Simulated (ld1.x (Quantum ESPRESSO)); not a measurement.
# Carbon: generating and testing an ultrasoft potential

Do these settings give a usable potential? It is generated, then checked for transferability, scattering, ghosts and hardness.

Method: ld1.x (Quantum ESPRESSO) 7.5, LDA (PZ), scalar-relativistic.

**1. Starting point**

Typed settings, in words:

| Item | Value |
| --- | --- |
| element | carbon (C, Z = 6) |
| type | ultrasoft |
| frozen core | [He] |
| valence charge | 4 |
| reference configuration | 2s2 2p2 |
| partial waves | 2s (bound): rcut 1.10, rcutus 1.35 bohr; 2s channel at 3.35 Ry: rcut 1.10, rcutus 1.35 bohr; 2p (bound): rcut 2.30, rcutus 2.60 bohr; 2p channel at 1.3 Ry: rcut 2.30, rcutus 2.60 bohr; 3d channel at -0.1 Ry: rcut 2.50, rcutus 2.80 bohr |
| local potential | all-electron potential smoothed inside 2.75 bohr (lloc = -1) |
| core correction | not asked for |
| augmentation charge | PSQ, inside the norm-conserving radii |

The outer shells as boxes (Hund's rule for the drawing; the calculation is spin-unpolarised):

```
[He] core
2s [↑↓]
2p [↑ ][↑ ][  ]
```

The nodes and maxima of the atom's own shells, from an earlier all-electron run, set the scale for the radii.

All-electron outer shells of the reference configuration (LDA (PZ), scalar-relativistic, ld1.x):

```csv
shell,level (eV),outermost node (bohr),outermost maximum (bohr)
1s,-270.81,–,0.18
2s,-13.64,0.38,1.22
2p,-5.42,–,1.19
```

**2. The generation run**

C.in

```
 &input
   title='C', zed=6., rel=1, dft='PZ', iswitch=3,
   config='[He] 2s2 2p2 3d-2',
   nld=3, rlderiv=3.05, eminld=-3.0, emaxld=5.0, deld=0.02
 /
 &inputp
   pseudotype=3, tm=.true., lloc=-1, rcloc=2.75,
   nlcc=.false.,
   which_augfun='PSQ', rmatch_augfun_nc=.true.,
   file_pseudopw='C.UPF', file_wfcaegen='ae.wfc', file_wfcncgen='nc.wfc', file_beta='beta', file_chi='chi', file_wfcusgen='us.wfc'
 /
5
2S  1  0   2.00   0.00  1.10  1.35  0.0
2S  1  0   0.00   3.35  1.10  1.35  0.0
2P  2  1   2.00   0.00  2.30  2.60  0.0
2P  2  1   0.00   1.30  2.30  2.60  0.0
3D  3  2  -2.00  -0.10  2.50  2.80  0.0
 &test
   configts(1)='2s2 2p2'
 /
```

Command:

```console
$ ld1.x < C.in > C.out
```

What the program wrote to C.out (without the banner and most projector matrices):

```text
     Program LD1 v.7.5

     !!!!!!!!!!!!!!!!!!! WARNING !!!!!!!!!!!!!!!!!!!!!!!
     Message from routine ld1_readin:
     US requires at least two energies per channel 3D
     !!!!!!!!!!!!!!!!!!!!!!!!!!!!!!!!!!!!!!!!!!!!!!!!!!!
     --------------------------- All-electron run ----------------------------

     C
     scalar relativistic calculation

     atomic number is  6.00
     dft =PZ   lsd =0 sic =0 latt =0  beta=0.20 tr2=1.0E-14
     Exchange-correlation= PZ
                           (   1   1   0   0   0   0   0)
     mesh =1073 r(mesh) = 100.30751 a.u. xmin = -7.00 dx = 0.01250
     1 Ry =  13.60569312 eV, c = 137.03599908

     n l     nl                  e(Ry)          e(Ha)          e(eV)
     1 0     1S 1( 2.00)       -19.9045        -9.9522      -270.8145
     2 0     2S 1( 2.00)        -1.0028        -0.5014       -13.6439
     2 1     2P 1( 2.00)        -0.3984        -0.1992        -5.4201

     final scf error:  4.8E-15 reached in  19 iterations

     Etot =     -74.880852 Ry,     -37.440426 Ha,   -1018.805888 eV

     Ekin =      74.467893 Ry,      37.233946 Ha,    1013.187298 eV
     Encl =    -175.155012 Ry,     -87.577506 Ha,   -2383.105341 eV
     Eh   =      35.264635 Ry,      17.632317 Ha,     479.799801 eV
     Exc  =      -9.458368 Ry,      -4.729184 Ha,    -128.687646 eV

     normalization and overlap integrals

     s(1S/1S) =  1.000000  <r> =   0.2727  <r2> =    0.1008  r(max) =   0.1752
     s(2S/2S) =  1.000000  <r> =   1.5829  <r2> =    3.0397  r(max) =   1.2162
     s(2P/2P) =  1.000000  <r> =   1.7944  <r2> =    4.2270  r(max) =   1.1862

     ------------------------ End of All-electron run ------------------------

     --------------------- Generating US pseudopotential ---------------------

      Generating local potential from pseudized AE potential:
      Matching radius rcloc =   2.7500

      Local pseudo, rcloc= 2.741 Estimated cut-off energy=     3.24 Ry
      Wfc-us  2S rcutus= 1.361  Estimated cut-off energy=    24.57 Ry
      Wfc-us  2S rcutus= 1.361  Estimated cut-off energy=    39.40 Ry
      Wfc-us  2P rcutus= 2.607  Estimated cut-off energy=    11.78 Ry
      Wfc-us  2P rcutus= 2.607  Estimated cut-off energy=    10.04 Ry
      Wfc-us  3D rcutus= 2.810  Estimated cut-off energy=    12.79 Ry

     Q pseudized with Bessel functions
     Expected ecutrho=     205.9063 due to l1=  0   l2=  2

     ------------------- End of pseudopotential generation -------------------

     [... the all-electron block is printed once more ...]


     Computing logarithmic derivative in   3.04807
     Computing logarithmic derivative in   3.04807
     Computing the partial wave expansion
     R is outside the sphere for l=    0 j= 0.00
     R is outside the sphere for l=    0 j= 0.00
     R is outside the sphere for l=    1 j= 0.00
     R is outside the sphere for l=    1 j= 0.00
     R is outside the sphere for l=    2 j= 0.00

     ---------------------- Testing the pseudopotential ----------------------

     C
     scalar relativistic calculation

     atomic number is  6.00   valence charge is  4.00
     dft =PZ   lsd =0 sic =0 latt =0  beta=0.20 tr2=1.0E-14
     mesh =1073 r(mesh) = 100.30751 xmin = -7.00 dx = 0.01250

     n l     nl             e AE (Ry)        e PS (Ry)    De AE-PS (Ry)
     1 0     2S   1( 2.00)       -1.00281       -1.00281       -0.00000
     2 1     2P   1( 2.00)       -0.39837       -0.39837        0.00000

     eps = 5.8E-15  iter =  1

     Etot =     -74.880852 Ry,     -37.440426 Ha,   -1018.805888 eV
     Etotps =   -10.646881 Ry,      -5.323440 Ha,    -144.858190 eV

     Ekin =       3.649727 Ry,       1.824864 Ha,      49.657067 eV
     Encl =     -18.973645 Ry,      -9.486823 Ha,    -258.149596 eV
     Ehrt =       8.677687 Ry,       4.338843 Ha,     118.065945 eV
     Ecxc =      -2.725111 Ry,      -1.362556 Ha,     -37.077025 eV
     Epseu=      -1.275538 Ry,      -0.637769 Ha,     -17.354580 eV

     ---------------------- End of pseudopotential test ----------------------
```

Run time: 1.8 s. Hardware: 1 thread, shared host. This counts the later configuration tests of the new file too.

Partial waves on a coarse radial grid (AE all-electron, PS pseudo):

```
r (bohr)    2s AE   2s PS
   0.140  -0.3522  0.1675
   0.280  -0.1939  0.3261
   0.420   0.0833  0.4683
   0.560   0.3438  0.5883
   0.700   0.5466  0.6829
   0.840   0.6860  0.7512
   0.980   0.7696  0.7944
   1.120   0.8085  0.8146
   1.260   0.8140  0.8144
   1.400   0.7957  0.7957
   1.540   0.7613  0.7613
   1.680   0.7170  0.7170
   1.820   0.6670  0.6670
   1.960   0.6146  0.6146
   2.100   0.5620  0.5620
   2.240   0.5107  0.5107
   2.380   0.4617  0.4617
   2.520   0.4156  0.4156
   2.660   0.3727  0.3727
   2.800   0.3332  0.3332
   2.940   0.2971  0.2971
   3.080   0.2643  0.2643
   3.220   0.2346  0.2346
   3.360   0.2079  0.2079
   3.500   0.1839  0.1839
   3.640   0.1625  0.1625
```

**3. Testing the new file in other configurations**

C.test.in

```
 &input
   title='C', zed=6., rel=1, dft='PZ', iswitch=2,
   config='[He] 2s2 2p2 3d-2'
 /
 &test
   file_pseudo='C.UPF', nconf=10,
   configts(1)='2s2 2p2',
   configts(2)='2s2 2p1',
   configts(3)='2s2 2p0',
   configts(4)='2s1 2p0',
   configts(5)='2s0 2p4',
   configts(6)='2s1 2p2',
   configts(7)='2s2 2p2.3',
   configts(8)='2s2 2p1.5',
   configts(9)='2s2 2p2', lsdts(9)=1,
   configts(10)='2s2 2p1', lsdts(10)=1
 /
```

Command:

```console
$ ld1.x < C.test.in > C.test.out
```

C.test.out, the pseudopotential blocks, each with the warnings that came before it:

```text
     ---------------------- Testing the pseudopotential ----------------------

     C
     scalar relativistic calculation

     atomic number is  6.00   valence charge is  4.00
     dft =PZ   lsd =0 sic =0 latt =0  beta=0.20 tr2=1.0E-14
     mesh =1073 r(mesh) = 100.30751 xmin = -7.00 dx = 0.01250

     n l     nl             e AE (Ry)        e PS (Ry)    De AE-PS (Ry)
     1 0     2S   1( 2.00)       -1.00281       -1.00281       -0.00000
     2 1     2P   1( 2.00)       -0.39837       -0.39837        0.00000

     eps = 5.9E-15  iter =  1

     Etot =     -74.880852 Ry,     -37.440426 Ha,   -1018.805888 eV
     Etotps =   -10.646881 Ry,      -5.323440 Ha,    -144.858190 eV

     Ekin =       3.649727 Ry,       1.824864 Ha,      49.657067 eV
     Encl =     -18.973645 Ry,      -9.486823 Ha,    -258.149596 eV
     Ehrt =       8.677687 Ry,       4.338843 Ha,     118.065945 eV
     Ecxc =      -2.725111 Ry,      -1.362556 Ha,     -37.077025 eV
     Epseu=      -1.275538 Ry,      -0.637769 Ha,     -17.354580 eV

     ---------------------- End of pseudopotential test ----------------------

     ---------------------- Testing the pseudopotential ----------------------

     C
     [...]
     n l     nl             e AE (Ry)        e PS (Ry)    De AE-PS (Ry)
     1 0     2S   1( 2.00)       -1.88207       -1.87814       -0.00393
     2 1     2P   1( 1.00)       -1.25846       -1.24960       -0.00886  !

     eps = 5.1E-18  iter =  7

     Etot =     -74.073263 Ry,     -37.036632 Ha,   -1007.818092 eV
     Etotps =    -9.842499 Ry,      -4.921250 Ha,    -133.914021 eV
     dEtot_ae =       0.807588 Ry
     dEtot_ps =       0.804382 Ry,   Delta E=       0.003207 Ry

     [...]
     ---------------------- End of pseudopotential test ----------------------

     ---------------------- Testing the pseudopotential ----------------------

     C
     [...]
     n l     nl             e AE (Ry)        e PS (Ry)    De AE-PS (Ry)
     1 0     2S   1( 2.00)       -2.95260       -2.93188       -0.02072  !
     2 1     2P   1( 0.00)       -2.34072       -2.30127       -0.03944  !

     eps = 2.0E-16  iter =  7

     Etot =     -72.290231 Ry,     -36.145115 Ha,    -983.558698 eV
     Etotps =    -8.080894 Ry,      -4.040447 Ha,    -109.946169 eV
     dEtot_ae =       2.590621 Ry
     dEtot_ps =       2.565986 Ry,   Delta E=       0.024634 Ry

     [...]
     ---------------------- End of pseudopotential test ----------------------

     Warning: n=2, l=1 expected 0 nodes, found 1
     ---------------------- Testing the pseudopotential ----------------------

     C
     [...]
     n l     nl             e AE (Ry)        e PS (Ry)    De AE-PS (Ry)
     1 0     2S   1( 1.00)       -4.10639       -4.06449       -0.04191  !
     2 1     2P   1( 0.00)       -3.53383       -3.45155       -0.08228  !

     eps = 6.5E-16  iter =  7

     Etot =     -68.764525 Ry,     -34.382263 Ha,    -935.589027 eV
     Etotps =    -4.584884 Ry,      -2.292442 Ha,     -62.380519 eV
     dEtot_ae =       6.116326 Ry
     dEtot_ps =       6.061997 Ry,   Delta E=       0.054329 Ry

     [...]
     ---------------------- End of pseudopotential test ----------------------

     ---------------------- Testing the pseudopotential ----------------------

     C
     [...]
     n l     nl             e AE (Ry)        e PS (Ry)    De AE-PS (Ry)
     1 0     2S   1( 0.00)       -1.06413       -1.06584        0.00171
     2 1     2P   1( 4.00)       -0.45468       -0.45794        0.00327

     eps = 4.9E-15  iter =  7

     Etot =     -73.666861 Ry,     -36.833431 Ha,   -1002.288705 eV
     Etotps =    -9.434348 Ry,      -4.717174 Ha,    -128.360840 eV
     dEtot_ae =       1.213991 Ry
     dEtot_ps =       1.212533 Ry,   Delta E=       0.001458 Ry

     [...]
     ---------------------- End of pseudopotential test ----------------------

     ---------------------- Testing the pseudopotential ----------------------

     C
     [...]
     n l     nl             e AE (Ry)        e PS (Ry)    De AE-PS (Ry)
     1 0     2S   1( 1.00)       -1.88868       -1.88997        0.00130
     2 1     2P   1( 2.00)       -1.26365       -1.26201       -0.00164

     eps = 5.4E-15  iter =  7

     Etot =     -73.448949 Ry,     -36.724474 Ha,    -999.323857 eV
     Etotps =    -9.214272 Ry,      -4.607136 Ha,    -125.366563 eV
     dEtot_ae =       1.431903 Ry
     dEtot_ps =       1.432608 Ry,   Delta E=      -0.000705 Ry

     [...]
     ---------------------- End of pseudopotential test ----------------------

     ---------------------- Testing the pseudopotential ----------------------

     C
     [...]
     n l     nl             e AE (Ry)        e PS (Ry)    De AE-PS (Ry)
     1 0     2S   1( 2.00)       -0.78826       -0.78809       -0.00018
     2 1     2P   1( 2.30)       -0.19408       -0.19441        0.00033

     eps = 7.9E-15  iter =  8

     Etot =     -74.968981 Ry,     -37.484491 Ha,   -1020.004955 eV
     Etotps =   -10.735084 Ry,      -5.367542 Ha,    -146.058255 eV
     dEtot_ae =      -0.088130 Ry
     dEtot_ps =      -0.088203 Ry,   Delta E=       0.000073 Ry

     [...]
     ---------------------- End of pseudopotential test ----------------------

     ---------------------- Testing the pseudopotential ----------------------

     C
     [...]
     n l     nl             e AE (Ry)        e PS (Ry)    De AE-PS (Ry)
     1 0     2S   1( 2.00)       -1.41471       -1.41380       -0.00091
     2 1     2P   1( 1.50)       -0.79726       -0.79462       -0.00264

     eps = 4.6E-15  iter =  7

     Etot =     -74.584754 Ry,     -37.292377 Ha,   -1014.777269 eV
     Etotps =   -10.351304 Ry,      -5.175652 Ha,    -140.836664 eV
     dEtot_ae =       0.296098 Ry
     dEtot_ps =       0.295577 Ry,   Delta E=       0.000521 Ry

     [...]
     ---------------------- End of pseudopotential test ----------------------

     ---------------------- Testing the pseudopotential ----------------------

     C
     [...]
     n l     nl             e AE (Ry)        e PS (Ry)    De AE-PS (Ry)
     1 0     2S   1( 1.00)       -1.05977       -1.06345        0.00367
     2 1     2P   1( 2.00)       -0.45144       -0.45443        0.00300
     1 0     2S   2( 1.00)       -0.87817       -0.86641       -0.01176  !
     2 1     2P   2( 0.00)       -0.28484       -0.27520       -0.00964  !

     eps = 1.6E-16  iter = 10

     Etot =     -74.963786 Ry,     -37.481893 Ha,   -1019.934274 eV
     Etotps =   -10.736135 Ry,      -5.368068 Ha,    -146.072559 eV
     dEtot_ae =      -0.082935 Ry
     dEtot_ps =      -0.089254 Ry,   Delta E=       0.006320 Ry

     [...]
     ---------------------- End of pseudopotential test ----------------------

     ---------------------- Testing the pseudopotential ----------------------

     C
     [...]
     n l     nl             e AE (Ry)        e PS (Ry)    De AE-PS (Ry)
     1 0     2S   1( 1.00)       -1.93037       -1.93049        0.00012
     2 1     2P   1( 1.00)       -1.30698       -1.30196       -0.00503  !
     1 0     2S   2( 1.00)       -1.81323       -1.80183       -0.01141  !
     2 1     2P   2( 0.00)       -1.18964       -1.17325       -0.01640  !

     eps = 8.6E-15  iter =  7

     Etot =     -74.102420 Ry,     -37.051210 Ha,   -1008.214783 eV
     Etotps =    -9.874413 Ry,      -4.937207 Ha,    -134.348237 eV
     dEtot_ae =       0.778432 Ry
     dEtot_ps =       0.772467 Ry,   Delta E=       0.005965 Ry

     [...]
     ---------------------- End of pseudopotential test ----------------------
```

Energies count from the reference configuration 2s2 2p2; the error is all-electron less pseudo. Spin-polarised rows fill open shells by Hund's rule and count from the unpolarised reference. A star marks tests that logged a warning. The frozen-core shift comes from a second all-electron run, not shown, with the core orbitals held at their reference shape; it is that run's ΔE less the relaxed one.

| valence configuration | charge | ΔE all-electron (eV) | error AE − PS (meV) | frozen-core shift (meV) |
| --- | --- | --- | --- | --- |
| 2s2 2p1 | +1 | 10.988 | +44 | +0.3 |
| 2s2 2p0 | +2 | 35.247 | +335 | +4.0 |
| 2s1 2p0 * | +3 | 83.217 | +739 | +23 |
| 2s0 2p4 | 0 | 16.517 | +20 | +1.9 |
| 2s1 2p2 | +1 | 19.482 | -9.6 | +1.0 |
| 2s2 2p2.3 | -0.3 | -1.199 | +1.0 | 0.0 |
| 2s2 2p1.5 | +0.5 | 4.029 | +7.1 | 0.0 |
| 2s2 2p2 (spin-polarised) | 0 | -1.128 | +86 | +1.6 |
| 2s2 2p1 (spin-polarised) | +1 | 10.591 | +81 | +1.0 |

**4. Scattering by logarithmic derivatives**

Taken from the files of the generation run. The phase is arctan(r·u′/u) with u = r·R, unwrapped, with energies in Ry. A pole is an energy at which the radial function vanishes at the test radius. The pseudo phase is shifted by a multiple of π to meet the all-electron one at the reference energy. Levels narrower than the energy grid can be missing from the poles. Left out: s, where the overlap operator is not positive , so their phases aren't trusted. The last column is the largest difference on the grid between −1 and +1 Ry.

| channel | radius (bohr) | reference (Ry) | poles AE | poles PS | window around the reference with phases within 0.05 rad (Ry) | largest difference near zero (rad) |
| --- | --- | --- | --- | --- | --- | --- |
| p | 3.05 | -0.40 | -0.18, 3.13 | -0.18, 3.31 | below 4.1 | 0.004 |
| d | 3.05 | -0.10 | 2.27 | 2.36 | below 3.2 | 0.013 |

Phases (rad) along the scan:

```
E (Ry)    d AE    d PS    p AE    p PS
 -3.00   1.392   1.392   1.375   1.376
 -2.52   1.378   1.378   1.355   1.357
 -2.04   1.360   1.360   1.327   1.329
 -1.56   1.337   1.337   1.282   1.284
 -1.08   1.303   1.303   1.189   1.191
 -0.60   1.251   1.251   0.627   0.631
 -0.12   1.157   1.157  -1.633  -1.631
  0.36   0.931   0.932  -1.886  -1.883
  0.84   0.051   0.064  -2.233  -2.229
  1.32  -1.127  -1.111  -3.476  -3.476
  1.80  -1.440  -1.427  -4.336  -4.331
  2.28  -1.572  -1.555  -4.559  -4.550
  2.76  -1.667  -1.640  -4.660  -4.647
  3.24  -1.776  -1.722  -4.726  -4.705
  3.72  -1.995  -1.840  -4.783  -4.750
  4.20  -2.982  -2.113  -4.847  -4.790
  4.68  -4.244  -3.237  -4.943  -4.831
```

**5. Plane-wave convergence, by spherical Bessel functions**

A separate test, outside the generator: the pseudo-atom's Hamiltonian at the reference potential is diagonalised in spherical Bessel functions j_l(qr) that vanish at 20 bohr, with q² up to the cutoff.

No cutoffs are read. The overlap operator is not positive in s (lowest eigenvalue -0.011), so the test is not defined there. The ghost test is not conclusive.

**6. Outcome**

| quantity | value |
| --- | --- |
| cutoffs | not determined |
| bound ghosts | not determined |
| largest test error (AE − PS), unpolarised tests | +739 meV, for 2s1 2p0 (this test logged a warning) |
| largest phase difference near zero energy, channels read | 0.013 rad |
| lowest eigenvalue of the overlap (Bessel basis) | -0.011 (s) |
| density cutoff estimated by the generator | 206 Ry |

What this shows: The overlap operator is not positive definite in s, so a plane-wave run would break down once the basis is large enough. By total energies transferability is poor: the largest error is 739 meV on 83.2 eV, for 2s1 2p0. That test lies far up in energy; among those under 40 eV, nearer to bonding, the largest error is 335 meV. Freezing the core alone would shift it much less, so the error comes from the pseudisation. No cutoffs are read. Ghosts could not be judged. Near zero energy the phases of the channels with partial waves that could be evaluated agree within 0.013 rad. These are tests on the free atom; a crystal test is still owed.
